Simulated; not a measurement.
# 4 CH3CH2OH in a periodic box: molecular dynamics, part 3 of 3

Aim: see how the packed molecules move, order and perhaps react. The start is relaxed first. Runs: 290 steps of 0.5 fs under a Langevin thermostat at 400 K; 380 steps of 0.75 fs under a Langevin thermostat at 400 K. The molecules were packed at random to 0.789 g/cm³.

DFT PBE+D3(BJ), plane waves, PAW, scalar-relativistic, no spin polarisation. The steps go on from the part before.

### 11 Snapshots as a file

Extended XYZ, with forces in eV/Å:

```xyz
36
Lattice="7.294 0.000 0.000 0.000 7.294 0.000 0.000 0.000 7.294" Properties=species:S:1:pos:R:3:forces:R:3 pbc="T T T" time_fs=95.2 T=440 dE=-0.4593
C     6.433    6.910    0.091   -1.572    0.745    0.583
C     6.566    6.875    1.602    0.192    1.066    0.751
O     7.137    5.604    1.915    0.130   -0.159    0.613
H     8.059    5.702    2.322   -0.644   -0.214   -0.221
H     7.298    7.693    1.873   -0.725   -0.435    0.266
H     5.530    7.066    2.173    1.998   -0.422   -0.972
H     6.040    7.868   -0.313    0.033   -0.458    0.272
H     7.384    6.725   -0.362    0.522   -0.303   -0.346
H     5.746    6.086   -0.094   -0.191   -0.269   -0.817
C     3.232    0.861    5.908    1.162    0.006    1.009
C     2.427    0.426    7.191    2.622    1.704   -1.164
O     3.277    0.054    8.279    0.167   -0.158    0.076
H     4.047   -0.353    7.882    0.747   -0.382   -0.109
H     1.920    1.244    7.616   -1.515    0.974    0.043
H     1.881   -0.377    6.822   -1.576   -1.662   -0.110
H     2.607    1.135    5.039    0.055    0.072    0.514
H     4.044    1.642    6.112   -1.242   -0.579   -0.166
H     3.804   -0.039    5.615   -0.091    0.077   -0.214
C     2.853    3.236    3.138    2.210    0.201    0.468
C     3.215    4.470    2.381   -0.276   -0.065   -1.826
O     2.375    5.528    2.779   -0.641    0.693    1.812
H     2.730    6.265    2.274    0.056    1.192   -0.555
H     4.299    4.811    2.462   -0.850   -0.685   -0.113
H     2.850    4.363    1.338    1.265   -0.572   -0.398
H     3.639    2.477    3.012    0.200    0.161    0.333
H     2.787    3.597    4.160   -0.122   -0.551    0.678
H     1.994    2.723    2.817   -1.668   -0.219   -0.475
C     7.058    2.492    5.037    0.010   -1.058    1.152
C     6.848    3.304    6.320   -1.704    0.768   -0.301
O     7.898    3.154    7.266    0.106   -0.177   -0.593
H     7.731    3.854    7.910   -0.011    0.426    0.530
H     6.788    4.368    5.908    0.063   -0.765    0.745
H     5.845    3.125    6.859    0.917   -0.052   -0.735
H     6.164    2.443    4.402    0.070    0.210    0.104
H     7.849    3.017    4.564    0.767    0.457   -1.090
H     7.448    1.453    5.171   -0.464    0.432    0.261
36
Lattice="7.294 0.000 0.000 0.000 7.294 0.000 0.000 0.000 7.294" Properties=species:S:1:pos:R:3:forces:R:3 pbc="T T T" time_fs=189.8 T=387 dE=-0.2200
C     6.202    6.866    0.597   -0.354   -0.729    0.367
C     6.936    6.892    1.881   -0.400    0.537    2.916
O     7.322    5.534    2.129   -1.359   -0.016   -0.120
H     8.253    5.491    2.407    0.848   -0.075    0.480
H     7.865    7.478    1.812   -0.323    0.410    0.301
H     6.254    7.372    2.810    1.528   -1.151   -1.976
H     5.998    7.837    0.211   -0.551    1.172   -0.277
H     6.943    6.455   -0.089   -0.429   -0.523   -0.652
H     5.296    6.236    0.770    0.593    0.236   -0.763
C     2.773   -0.182    5.886   -1.534   -2.121   -0.285
C     2.236    0.215    7.231   -0.795    1.679   -1.654
O     3.212    0.055    8.213    0.093   -0.360    1.572
H     4.047    0.501    7.984   -0.127   -0.093   -0.080
H     2.025    1.293    7.055   -0.261    0.043    0.672
H     1.238   -0.214    7.546    1.573   -0.115   -0.373
H     1.978   -0.060    5.129    0.221   -0.142    0.012
H     3.592    0.413    5.579    1.126    0.979   -0.257
H     3.110   -1.240    5.877   -0.191    0.223   -0.122
C     3.029    3.282    3.180   -1.826   -0.290    1.290
C     3.655    4.585    2.862    0.401    0.315   -3.971
O     2.607    5.551    2.773   -0.097    2.007   -0.761
H     2.832    6.254    2.011    0.076   -1.392    1.784
H     4.476    4.915    3.520    0.006   -0.075   -0.131
H     3.966    4.525    1.714    0.564   -0.088    2.062
H     3.615    2.369    3.166    0.623    0.035    0.059
H     2.589    3.424    4.217    0.203   -0.540   -0.788
H     2.180    3.111    2.469    0.439    0.133    0.494
C     6.896    2.682    4.833    0.197    0.848   -0.562
C     6.764    3.829    5.898   -2.906   -3.598    0.032
O     7.521    3.524    7.024    1.112    0.639    1.187
H     7.301    4.230    7.690    0.429   -0.604   -0.103
H     6.895    4.797    5.534    0.460    1.863   -0.953
H     5.685    3.694    6.277    0.558    0.727   -0.844
H     6.259    2.826    3.911    0.325    0.232    0.918
H     7.932    2.588    4.428   -0.474   -0.091    0.501
H     6.558    1.746    5.295    0.253   -0.075    0.022
36
Lattice="7.294 0.000 0.000 0.000 7.294 0.000 0.000 0.000 7.294" Properties=species:S:1:pos:R:3:forces:R:3 pbc="T T T" time_fs=285.0 T=355 dE=-0.3974
C     6.126    7.027    1.280    0.191    0.177   -1.895
C     7.072    6.556    2.376   -0.727    0.178    1.894
O     7.488    5.164    2.220    1.517    0.909    0.330
H     8.368    5.089    2.747   -1.403    0.237   -1.104
H     7.907    7.321    2.398   -0.311   -1.032    0.372
H     6.480    6.514    3.423    1.095    0.809   -1.855
H     5.798    8.103    1.371    0.275   -0.860    0.509
H     6.582    7.054    0.199   -0.389   -0.409    1.732
H     5.253    6.361    1.239   -0.047    0.193   -0.131
C     3.022   -1.119    6.188    0.360    0.718   -0.648
C     2.330    0.031    6.984    0.408    0.834   -2.297
O     2.985    0.364    8.222    0.038   -0.026   -0.823
H     3.831    0.725    7.881   -0.150   -0.088    0.670
H     2.178    0.998    6.311    0.689   -1.462    1.053
H     1.318   -0.269    7.120   -0.969   -0.334    0.970
H     2.535   -1.319    5.168    0.480    0.358    1.492
H     4.087   -0.835    5.957   -0.645   -0.123    0.038
H     3.084   -2.047    6.782   -0.277    0.117   -0.038
C     3.309    3.316    3.598   -1.445    0.410    0.743
C     3.904    4.564    3.043    2.001    1.212   -1.134
O     3.097    5.767    3.146   -0.712   -1.365    1.160
H     3.201    6.302    2.358    0.118    0.511   -0.886
H     4.897    4.764    3.581   -0.959   -0.141   -0.668
H     4.128    4.501    1.939    0.139   -0.494    0.746
H     3.927    2.443    3.673    1.071   -0.057    0.385
H     2.802    3.540    4.550    0.471   -0.146    0.276
H     2.517    2.895    3.029   -1.217    0.001   -1.217
C     6.313    2.554    4.856    1.847   -0.496    0.234
C     6.684    3.827    5.631   -0.094    0.865   -2.470
O     7.092    3.557    6.897    0.230   -0.541    2.674
H     6.951    4.318    7.511    0.289   -0.519   -0.342
H     7.533    4.352    5.108   -0.657   -0.036   -0.179
H     5.775    4.451    5.612    0.117    0.422   -0.041
H     6.230    2.702    3.747   -0.111   -0.018    0.945
H     7.127    1.800    5.056   -0.432    0.485   -0.377
H     5.443    2.133    5.330   -0.791   -0.291   -0.121
```

Reading of run 2. Against a set 400 K the second half averages 414 K with a spread of 40 K (in equilibrium 36 atoms would scatter by about 54 K, over a far longer run). Over the second half H atoms stand 1.6 Å (root mean square) from where they began, and the farthest move is 3.6 Å.

### 12 Outcome

This closing draws on all 3 parts.

```
                                    quantity                                    value
                     relaxation of the start                 14 moves, 1.918 eV lower
                               run 1: length                      290 steps of 0.5 fs
     run 1: temperature, first and last step                            389 and 405 K
             run 1: temperature, second half            mean 399 K, from 303 to 513 K
        run 1: potential energy, second half  +47 meV/atom from this run's first step
run 1: mean square displacement, second half             H 0.376, C 0.180, O 0.089 Å²
                               run 2: length                     380 steps of 0.75 fs
     run 2: temperature, first and last step                            389 and 355 K
             run 2: temperature, second half            mean 414 K, from 325 to 507 K
        run 2: potential energy, second half  -10 meV/atom from this run's first step
run 2: mean square displacement, second half                 H 2.7, C 1.3, O 0.265 Å²
```

What this shows: Mean temperatures of the second halves: 399 K, 414 K. In the last run: over the second half H atoms stand 1.6 Å (root mean square) from where they began, and the farthest move is 3.6 Å. A run of 285 fs with 36 atoms shows the motion but fixes no equilibrium value. The nuclei move classically, without zero-point motion, which matters most for hydrogen. The settings are cheap ones for dynamics (low accuracy level or one k-point).

Wall-clock times with 36 atoms in the input: PBE-D3(BJ) relaxation, 43 s; PBE-D3(BJ) dynamics run (2 runs), 9.9 to 13 min each. They ran on one thread (processor not recorded). Launch command: `dft run input.yaml --threads 1 --pin off --max-ram 3072MiB --backend cpu --events-out ev --progress --plain --runs-dir out`. The times give a sense of scale, and aren't a controlled comparison. The program was a development build.
